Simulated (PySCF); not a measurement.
# C₄N₄OS₄W−: ligand-field states

Wanted: ligand-field states for C₄N₄OS₄W−.

Computed with PySCF 2.14.0 and routines of our own; the level stands in each step. Atoms count from 0.

### Step 1. The system as given

14 atoms, charge -1, states of the metal's open shell are computed; geometry from: model start, shaken.

### Step 2. Geometry optimisation at PBE0-D3(BJ)/def2-SVP

Job settings and geometry (Å):

```
{"job": {"xc": "PBE0", "basis": "def2-SVP", "d3": "d3bj", "grid": 1, "maxiter": 45, "kind": "geom"}, "charge": -1, "metal": "W", "open_shell": "d1"}
W      0.000020     0.004480    -0.004110
O     -0.013360    -0.006820     1.705130
N      1.911430     0.020100    -0.344260
C      3.053440     0.007350    -0.534690
S      4.669570    -0.013960    -0.823530
N     -1.900100    -0.020160    -0.343740
C     -3.091270    -0.019340    -0.567670
S     -4.671520    -0.019010    -0.819020
N      0.002350     1.907720    -0.374630
C     -0.008080     3.062020    -0.538350
S     -0.022950     4.660820    -0.837770
N     -0.012130    -1.894610    -0.348990
C     -0.000490    -3.049490    -0.548800
S     -0.001680    -4.666330    -0.822140
```

Command:

```
$ OMP_NUM_THREADS=1 python lf_run.py task.json out
```

One launch serves the whole session: the jobs run in the order shown.

Log:

```text
step   0  E = -2104.91600268  max force = 0.107049
step   1  E = -2104.94271840  max force = 0.025776
step   2  E = -2104.94336105  max force = 0.015350
step   3  E = -2104.94483367  max force = 0.013219
step   4  E = -2104.94592968  max force = 0.018573
step   5  E = -2104.94664679  max force = 0.008628
step   6  E = -2104.94642289  max force = 0.016212
step   7  E = -2104.94706850  max force = 0.004619
step   8  E = -2104.94725133  max force = 0.001577
step   9  E = -2104.94728878  max force = 0.002607
step  10  E = -2104.94735433  max force = 0.001180
step  11  E = -2104.94739838  max force = 0.000832
step  12  E = -2104.94740870  max force = 0.000289
optimisation converged
```

Wall time 39 min (1 thread of Intel Xeon at 2.50GHz, shared host); peak memory 1.3 GiB.

Relaxation path: (the energy doesn't fall at every step)

```csv
step,energy from step 0 (eV),largest force component (eV/Å)
0,0.0000,5.5047
1,-0.7270,1.3255
2,-0.7445,0.7893
3,-0.7845,0.6797
4,-0.8144,0.9551
5,-0.8339,0.4437
6,-0.8278,0.8337
7,-0.8453,0.2375
8,-0.8503,0.0811
9,-0.8513,0.1341
10,-0.8531,0.0607
11,-0.8543,0.0428
12,-0.8546,0.0149
```

Distances of close pairs at the start and the end, largest changes first:

```csv
bond,before (Å),after (Å),change (Å)
W0–N11,1.930,2.020,+0.090
W0–N5,1.930,2.020,+0.090
W0–N8,1.939,2.020,+0.081
W0–N2,1.942,2.020,+0.079
C3–S4,1.642,1.593,-0.049
C12–S13,1.640,1.592,-0.047
C9–S10,1.627,1.592,-0.034
N2–C3,1.158,1.191,+0.033
```

The end geometry stands in the next job.

```csv
at the end point,value
point group (found at 0.08 Å tolerance),C4v
"rotational constants (GHz, main isotopes)","0.263, 0.263, 0.153"
⟨S²⟩,0.760
```

### Step 3. Ligand-field states: state-averaged CASSCF in dichloromethane

Job settings and geometry (Å):

```
{"job": {"kind": "lf", "basis": {"metal": "x2c-TZVPall", "ligand": "x2c-SVPall"}, "nevpt": true, "solvent": "dichloromethane"}, "charge": -1, "metal": "W", "open_shell": "d1"}
W      0.000000     0.000000     0.000000
O     -0.000000     0.000000     1.686009
N      1.941885    -0.000000    -0.556853
C      3.053501    -0.000000    -0.984368
S      4.544391    -0.000000    -1.543924
N     -1.941885    -0.000000    -0.556853
C     -3.053501    -0.000000    -0.984368
S     -4.544391    -0.000000    -1.543924
N     -0.000000     1.941885    -0.556853
C     -0.000000     3.053501    -0.984368
S     -0.000000     4.544391    -1.543924
N      0.000000    -1.941885    -0.556853
C      0.000000    -3.053501    -0.984368
S      0.000000    -4.544391    -1.543924
```

Level: state-averaged CASSCF of the metal d shell, SC-NEVPT2 on the averaged canonical orbitals, state-interaction spin-orbit coupling.

Log (excerpt; [...] marks lines left out):

```text
basis functions 279, electrons 199, active (1e, 5o)
stage 1: DIIS on the effective Fock matrix, level shift 0.30
cycle   1  E = -18176.7528231626  dE = -1.818e+04  max|g| = 1.069e+00
cycle   2  E = -18175.9670237265  dE =  7.858e-01  max|g| = 1.230e+00
cycle   3  E = -18177.2241385378  dE = -1.257e+00  max|g| = 7.716e-01
cycle   4  E = -18178.1963264487  dE = -9.722e-01  max|g| = 3.116e-01
cycle   5  E = -18178.3643551266  dE = -1.680e-01  max|g| = 6.687e-02
cycle   6  E = -18178.3729238610  dE = -8.569e-03  max|g| = 3.847e-02
cycle   7  E = -18178.3763060380  dE = -3.382e-03  max|g| = 1.490e-02
cycle   8  E = -18178.3775526841  dE = -1.247e-03  max|g| = 7.309e-03
cycle   9  E = -18178.3780078522  dE = -4.552e-04  max|g| = 4.762e-03
cycle  10  E = -18178.3781772933  dE = -1.694e-04  max|g| = 2.997e-03
[... 6 cycles left out ...]
cycle  17  E = -18178.3782755846  dE = -5.893e-08  max|g| = 1.475e-04
cycle  18  E = -18178.3782756079  dE = -2.324e-08  max|g| = 1.040e-04
cycle  19  E = -18178.3782756172  dE = -9.324e-09  max|g| = 7.098e-05
cycle  20  E = -18178.3782756209  dE = -3.663e-09  max|g| = 5.226e-05
cycle  21  E = -18178.3782756226  dE = -1.673e-09  max|g| = 3.914e-05
cycle  22  E = -18178.3782756234  dE = -8.040e-10  max|g| = 2.513e-05
cycle  23  E = -18178.3782756236  dE = -2.874e-10  max|g| = 1.839e-05
cycle  24  E = -18178.3782756238  dE = -1.164e-10  max|g| = 1.402e-05
cycle  25  E = -18178.3782756238  dE = -4.366e-11  max|g| = 1.032e-05
cycle  26  E = -18178.3782756239  dE = -4.729e-11  max|g| = 7.600e-06
converged average energy = -18178.3782756239

 mult deg   label        CASSCF/cm-1   NEVPT2/cm-1
   2   1   2B2                 0.0           0.0
   2   2   2E              17822.3       21573.3
   2   1   2A1             28852.5       27348.4
   2   1   2B1             39821.8       41354.2

spin-orbit levels / cm-1
      0.00  x2  2B2 0.99
  20252.88  x2  2E 0.94 2A1 0.06
  22982.59  x2  2E 0.99
  28077.52  x2  2A1 0.94 2E 0.06
  41936.25  x2  2B1 0.99
```

Run time: 4.2 min. Hardware: 1 thread of Intel Xeon at 2.50GHz, shared host; peak memory 1.2 GiB.

Warnings kept with the result: an active orbital is not mainly the metal shell.

An active orbital is only 47 % metal, under the run's own bar for a metal shell, so levels, ζ, ground spin and magnetism of this run may not be those of the metal's shell and are not read here.

### Step 4. What came out

| quantity | value |
| --- | --- |
| point group | C4v |
| rotational constants (main isotopes) | 0.26, 0.26, 0.15 GHz |

What this shows: Relaxing lowered the energy by 0.855 eV in 12 steps; the close pair that moved most is W0–N11, from 1.930 to 2.020 Å. Step 3 is set aside: its active space failed the test for the metal's shell.
